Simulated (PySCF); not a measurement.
**C₂H₄BNO₂: runs on many settings**

Aim: see how C₂H₄BNO₂ (`OB(O)[C@H]1C=N1`) answers to the choice of functional, basis, grid and SCF options, and what happens with inputs that are wrong on purpose.

Computed with PySCF 2.14.0, with density-fitted response routines of our own, on a single molecule, in the gas phase or a continuum. Atoms are numbered from 0 throughout.

## Step 1: Starting geometry

10 atoms, charge 0, multiplicity 1; geometry from: GFN2-xTB.

Bonds of the start (Å): O0–B1 1.35, B1–O2 1.36, B1–C3 1.57, C3–C4 1.46, C4–N5 1.24, N5–C3 1.53, O0–H6 0.96, O2–H7 0.96, C3–H8 1.09, C4–H9 1.06.

## Step 2: NMR shieldings: OLYP/cc-pVTZ

What the job is given:

```
{"job": {"kind": "nmr", "xc": "OLYP", "basis": "cc-pVTZ", "pop": false}, "charge": 0, "multiplicity": 1}
O     -1.574345    -0.721366    -0.945823
B     -0.678942    -0.251224    -0.044517
O     -0.998790     0.150000     1.210163
C      0.817833    -0.131522    -0.503232
C      1.761264     0.766200     0.167721
N      1.941886    -0.420924     0.486560
H     -2.485471    -0.798526    -0.659532
H     -1.910427     0.048138     1.485887
H      1.053429    -0.405363    -1.528884
H      2.082446     1.769241     0.309128
```

Method: GIAO OLYP/cc-pVTZ NMR shielding, non-relativistic, gas phase.

Started as:

```
$ OMP_NUM_THREADS=1 python probes_run.py task.json out
```

One launch serves the whole session: the jobs run in the order shown.

What it wrote:

```text
coarse grid: 8976 points
cycle   1  E = -308.5245702165  dE =  9.580e-01  |g| = 1.041e+00  |ddm| = 7.004e+00
cycle   2  E = -307.9867194003  dE =  5.379e-01  |g| = 1.943e+00  |ddm| = 4.341e+00
cycle   3  E = -308.7179525965  dE = -7.312e-01  |g| = 2.058e-01  |ddm| = 3.123e+00
cycle   4  E = -308.7188601548  dE = -9.076e-04  |g| = 1.995e-01  |ddm| = 4.593e-01
cycle   5  E = -308.7271773204  dE = -8.317e-03  |g| = 4.646e-02  |ddm| = 2.642e-01
cycle   6  E = -308.7276955593  dE = -5.182e-04  |g| = 7.380e-03  |ddm| = 8.439e-02
cycle   7  E = -308.7277041160  dE = -8.557e-06  |g| = 4.109e-03  |ddm| = 1.454e-02
cycle   8  E = -308.7277074502  dE = -3.334e-06  |g| = 1.760e-03  |ddm| = 7.492e-03
final grid: 88520 points
cycle   9  E = -308.7146618739  dE = -1.213e-04  |g| = 1.755e-02  |ddm| = 1.700e-01
cycle  10  E = -308.7145291993  dE =  1.327e-04  |g| = 3.197e-02  |ddm| = 6.158e-02
cycle  11  E = -308.7147170843  dE = -1.879e-04  |g| = 2.342e-03  |ddm| = 3.981e-02
cycle  12  E = -308.7147179791  dE = -8.948e-07  |g| = 1.285e-03  |ddm| = 4.668e-03
cycle  13  E = -308.7147182608  dE = -2.817e-07  |g| = 5.787e-04  |ddm| = 1.995e-03
cycle  14  E = -308.7147183327  dE = -7.185e-08  |g| = 1.536e-04  |ddm| = 8.087e-04
cycle  15  E = -308.7147183373  dE = -4.660e-09  |g| = 3.631e-05  |ddm| = 2.324e-04
cycle  16  E = -308.7147183376  dE = -2.078e-10  |g| = 1.128e-05  |ddm| = 5.333e-05
converged SCF energy = -308.7147183376

GIAO shielding tensors (ppm)
atom      isotropic    diamagn.    paramagn.     s11        s22        s33       span
  0 O      217.817     381.257    -163.439    132.690    256.155    264.607    131.917
  1 B       77.275     199.698    -122.423     60.751     74.025     97.048     36.297
  2 O      221.598     381.601    -160.003    140.210    259.808    264.776    124.566
  3 C      170.484     245.682     -75.198    107.457    149.384    254.612    147.156
  4 C       27.364     257.556    -230.192   -127.164     61.647    147.610    274.774
  5 N      -37.485     332.577    -370.062   -325.895    -61.606    275.046    600.941
  6 H       28.744      31.412      -2.667     24.013     24.123     38.097     14.084
  7 H       29.164      32.074      -2.909     24.308     24.671     38.515     14.207
  8 H       31.107      31.217      -0.110     25.015     28.736     39.569     14.553
  9 H       21.992      30.616      -8.625     16.225     24.138     25.612      9.386
```

Wall time 92 s (1 thread of Intel Xeon at 2.50GHz, shared host); peak memory 0.67 GiB.

The references, computed at this level on geometries of the same kind, shield at (ppm): 1H TMS 31.82, 13C TMS 187.3, 15N NH3 269.4, 17O H2O 338.0. Their shielding less the atom's gives the shift. The references are single molecules in the gas phase, so shifts against H2O, NH3, PH3, H3PO4 or CFCl3 are not on the usual liquid scales and can be off by tens of ppm. Atoms listed in one row are averaged.

```csv
atoms,environment,σ (ppm),δ (ppm)
C4,C=N carbon,27.4,159.9
C3,three-membered-ring carbon,170.5,16.8
H9,hydrogen on a C=N carbon,21.99,9.83
"H6, H7",hydrogen on an oxygen bonded to B,28.95,2.87
H8,hydrogen on a three-membered-ring carbon,31.11,0.72
"O0, O2","oxygen bonded to B, H",219.7,118.3
B1,"boron bonded to C, 2 O",77.3,–
N5,imine nitrogen,-37.5,306.9
```

Ring of atoms C3, C4, N5: NICS(0) -32.0, NICS(1) -7.7, NICS(1)zz -19.0 ppm (means of both faces).

In rings of three or four atoms NICS is ruled by the nearby σ bonds, so it says little on aromaticity.

Orbitals, density, ELF and potential are computed afterwards from the orbital file.

Frontier orbitals at OLYP/cc-pVTZ, with the share of their density that lies nearest to each atom:

```
orbital  energy (eV)                    lies on
   HOMO        -6.03  N5 41 %; C3 30 %; C4 15 %
   LUMO        -1.24  N5 39 %; C4 39 %; H9 13 %
```

ELF in a plane through or near 8 of the atoms.

Ten even steps from '0' (0.00) to '9' (1.00):
```
0000000000000000000000000000
0000000000000000000000000000
0000000000000000000000000000
0000000000000001000000000000
0000000000000145322210000000
0000000000000378767862000000
0000001233200389689984000000
0000014566510177278841000000
0000025655630047874100000000
0000025632544630131001100000
0000025666723963277688730000
0000014433422773674799730000
0000001003798631575776310000
0000000007999700489742000000
0000000018999700277620000000
0000000017999600034200000000
0000000002464100000000000000
0000000000000000000000000000
0000000000000000000000000000
0000000000000000000000000000
```
The map spans 10.4 Å across and 8.5 Å up, centred on the molecule. Atoms in the plane (x, y in Å): O0 (1.7, -1.0), B1 (0.7, -0.1), O2 (0.9, 1.3), C3 (-0.8, -0.6), C4 (-1.9, 0.3), H6 (2.6, -0.7), H7 (1.8, 1.6), H8 (-0.9, -1.7).

log10 of the density (e/Å³) in the same plane.

Ten even steps from ' ' (-4.0) to '@' (1.3):
```
                                                        
                                                        
                            ....::......                
                ..    ....::------------::..            
          ....::::::::::----==++++++++==--::..          
        ..::------------====****##******==--::..        
      ..::--====++++======++##%%%%%%%%##++==::..        
    ..::--==++********++==++##%%@@%%##**++==::..        
    ..::====**########**++++####%%##**++==--::::        
    ..::==++**##%%%%####****########**++++==--::..      
    ..::--==++**######%%%%####%%%%######****++==::      
      ::--==++++****##@@@@########%%@@%%##**++==::..    
      ..::--====++**########****##%%@@%%##**==--::      
        ..::::--==****%%##**++++**######**++==--..      
            ..::==++******++====++++**++====::::        
            ..::--====++++==------======--::..          
              ..::----------::::::::::::::..            
                ....::::::......  ....                  
                      ..                                
                                                        
```
The map spans 10.4 Å across and 8.5 Å up, centred on the molecule. Atoms in the plane (x, y in Å): O0 (1.7, -1.0), B1 (0.7, -0.1), O2 (0.9, 1.3), C3 (-0.8, -0.6), C4 (-1.9, 0.3), H6 (2.6, -0.7), H7 (1.8, 1.6), H8 (-0.9, -1.7).

On the surface of density 0.002 e/bohr³ the electrostatic potential runs from -1.66 V near N5 to 2.74 V near H6.

## Step 3: J couplings: WP04/6-311G** in methanol

Settings changed since step 2:

```diff
@@ -1,2 +1,2 @@
-{"job": {"kind": "nmr", "xc": "OLYP", "basis": "cc-pVTZ", "pop": false}, "charge": 0, "multiplicity": 1}
+{"job": {"kind": "j", "xc": "WP04", "basis": "6-311G**", "solvent": "methanol"}, "charge": 0, "multiplicity": 1}
 O     -1.574345    -0.721366    -0.945823
```

Level: WP04/6-311G** indirect spin-spin coupling, non-relativistic, IEF-PCM methanol.

What it wrote:

```text
coarse grid: 8976 points
cycle   1  E = -315.1682054875  dE =  1.042e+00  |g| = 1.346e+00  |ddm| = 2.640e+00
cycle   2  E = -314.7224493459  dE =  4.458e-01  |g| = 2.030e+00  |ddm| = 2.094e+00
cycle   3  E = -315.4602507240  dE = -7.378e-01  |g| = 2.283e-01  |ddm| = 1.429e+00
cycle   4  E = -315.4672496503  dE = -6.999e-03  |g| = 1.480e-01  |ddm| = 1.896e-01
cycle   5  E = -315.4716060163  dE = -4.356e-03  |g| = 3.370e-02  |ddm| = 8.902e-02
cycle   6  E = -315.4718516437  dE = -2.456e-04  |g| = 5.590e-03  |ddm| = 2.475e-02
cycle   7  E = -315.4718575273  dE = -5.884e-06  |g| = 2.143e-03  |ddm| = 4.756e-03
final grid: 88520 points
cycle   8  E = -315.4740835772  dE = -7.198e-05  |g| = 6.989e-03  |ddm| = 2.375e-02
cycle   9  E = -315.4740724946  dE =  1.108e-05  |g| = 9.694e-03  |ddm| = 1.088e-02
cycle  10  E = -315.4740937170  dE = -2.122e-05  |g| = 1.891e-03  |ddm| = 6.544e-03
cycle  11  E = -315.4740943600  dE = -6.430e-07  |g| = 8.130e-04  |ddm| = 1.321e-03
cycle  12  E = -315.4740944882  dE = -1.282e-07  |g| = 2.388e-04  |ddm| = 5.294e-04
cycle  13  E = -315.4740945004  dE = -1.223e-08  |g| = 2.857e-05  |ddm| = 1.640e-04
cycle  14  E = -315.4740945005  dE = -1.359e-10  |g| = 1.239e-05  |ddm| = 2.346e-05
converged SCF energy = -315.4740945005

Indirect spin-spin couplings (Hz)
  i      j    bonds     total        FC       PSO       DSO        SD
  0 O    1 B    1     -2.919    -7.609     5.006    -0.147    -0.169
  0 O    3 C    2    -20.939   -21.041     0.117    -0.016         -
  0 O    4 C    3     -0.910    -0.913    -0.033     0.037         -
  0 O    5 N    3      0.258     0.368    -0.066    -0.014    -0.031
  0 O    6 H    1    -80.506   -69.272   -10.879    -0.355         -
  0 O    7 H    3     -1.179    -1.974     0.714     0.081         -
  0 O    8 H    3      0.617     0.587     0.078    -0.049         -
  0 O    9 H    4      0.200     0.162    -0.116     0.154         -
  1 B    2 O    1     -4.156    -8.771     4.934    -0.152    -0.166
  1 B    3 C    1    110.382   110.928    -1.369     0.381     0.441
  1 B    4 C    2     -1.667    -1.613    -0.043     0.022    -0.033
  1 B    5 N    2     -1.110    -1.335     0.234    -0.007    -0.002
  1 B    6 H    2     -3.540    -2.262    -0.166    -1.021    -0.091
  1 B    7 H    2     -3.169    -1.911    -0.160    -1.011    -0.088
  1 B    8 H    2      5.816     5.954    -0.096    -0.042     0.001
  1 B    9 H    3     -0.909    -0.870     0.226    -0.254    -0.010
  2 O    3 C    2    -12.958   -13.166     0.219    -0.011         -
  2 O    4 C    3     -0.042    -0.045     0.016    -0.013         -
  2 O    5 N    3      0.107     0.149    -0.008     0.002    -0.036
  2 O    6 H    3     -1.182    -1.972     0.715     0.075         -
  2 O    7 H    1    -81.489   -70.214   -10.904    -0.371         -
  2 O    8 H    3     -4.794    -4.910    -0.128     0.244         -
  3 C    4 C    1     22.426    23.483    -1.257     0.200         -
  3 C    5 N    1     11.997    13.563    -1.243    -0.062    -0.262
  3 C    6 H    3     10.766    10.912     0.465    -0.611         -
  3 C    7 H    3      7.048     7.180     0.502    -0.633         -
  3 C    8 H    1    167.895   166.458     0.449     0.988         -
  3 C    9 H    2      4.400     4.474     0.582    -0.656         -
  4 C    5 N    1      7.292     1.010     8.749    -0.042    -2.425
  4 C    6 H    4      0.213     0.333     0.312    -0.432         -
  4 C    7 H    4     -0.189    -0.137     0.442    -0.494         -
  4 C    8 H    2     -4.118    -3.893     0.107    -0.331         -
  4 C    9 H    1    269.884   270.730    -1.684     0.838         -
  5 N    6 H    4     -0.230    -0.298    -0.096     0.169    -0.005
  5 N    8 H    2     -2.813    -2.861    -0.350     0.132     0.267
  5 N    9 H    2     -6.056    -7.029     0.668     0.415    -0.110
  6 H    8 H    4     -0.818    -0.425     2.048    -2.441         -
  6 H    9 H    5     -0.467    -0.194     1.162    -1.435         -
  7 H    8 H    4      2.092     2.528     1.908    -2.344         -
  7 H    9 H    5     -0.419    -0.139     1.394    -1.674         -
  8 H    9 H    3     -1.617    -1.216     1.733    -2.133         -
```

Run time: 27 s. Hardware: 1 thread of Intel Xeon at 2.50GHz, shared host; peak memory 0.65 GiB.

This basis has no tight s functions, so the Fermi-contact terms are rough.

A choice of the couplings up to four bonds, sorted by the number of bonds, with means over like pairs; isotopes 11B, 13C, 1H, 15N, 17O:

```
 pair  bonds  J (Hz)  Fermi contact (Hz)  dihedral (°)
C4–H9      1   269.9               270.7             –
C3–H8      1   167.9               166.5             –
B1–C3      1   110.4               110.9             –
O0–H6      1   -81.0               -69.7             –
C3–C4      1    22.4                23.5             –
C3–N5      1    12.0                13.6             –
C4–N5      1     7.3                 1.0             –
O0–B1      1    -3.5                -8.2             –
O0–C3      2   -16.9               -17.1             –
N5–H9      2    -6.1                -7.0             –
B1–H8      2     5.8                 6.0             –
C3–H9      2     4.4                 4.5             –
C4–H8      2    -4.1                -3.9             –
B1–H6      2    -3.4                -2.1             –
N5–H8      2    -2.8                -2.9             –
B1–C4      2    -1.7                -1.6             –
B1–N5      2    -1.1                -1.3             –
C3–H6      3     8.9                 9.0           180
O0–H8      3    -2.1                -2.2             –
H8–H9      3    -1.6                -1.2            81
O0–H7      3    -1.2                -2.0             3
```

The spin-dipole term was solved for some atoms only; pairs without it lack that part.

The response was solved for the nuclei of B, C, H, N alone, so couplings that need other nuclei can be missing.

Quadrupole couplings from the field gradients of the same density:

| atom | isotope | eQq/h (MHz) | η |
| --- | --- | --- | --- |
| O2 | 17O | -9.066 | 0.21 |
| O0 | 17O | -9.006 | 0.20 |
| N5 | 14N | -3.354 | 0.16 |
| B1 | 11B | 3.330 | 0.51 |

Joined with the shifts from before (OLYP/cc-pVTZ, unscaled), the couplings predict the line list below for 400 MHz. Couplings to quadrupolar nuclei are left out.

1H NMR δ 9.83 (d, J = 1.6 Hz, 1H), 2.87 (br s, 2H), 0.72 (d, J = 1.6 Hz, 1H).

## Step 4: J couplings: WP04/6-31G-J

Settings changed since step 3:

```diff
@@ -1,2 +1,2 @@
-{"job": {"kind": "j", "xc": "WP04", "basis": "6-311G**", "solvent": "methanol"}, "charge": 0, "multiplicity": 1}
+{"job": {"kind": "j", "xc": "WP04", "basis": "6-31G-J", "scf": {"level_shift": 0.9, "max_cycle": 84}}, "charge": 0, "multiplicity": 1}
 O     -1.574345    -0.721366    -0.945823
```

With the program's defaults for keys left out, this is: WP04/6-31G-J.

What it wrote:

```text
KeyError: 'Element b (Z=5) not found in basis 6-31G-J version 0'
```

Wall time 0.03 s (1 thread of Intel Xeon at 2.50GHz, shared host).

Why it failed: The basis 6-31G-J has no functions for an element of the molecule, so the input was refused before any integral. The remedy is to choose a basis that covers all elements.

[end of part 1 of 2]
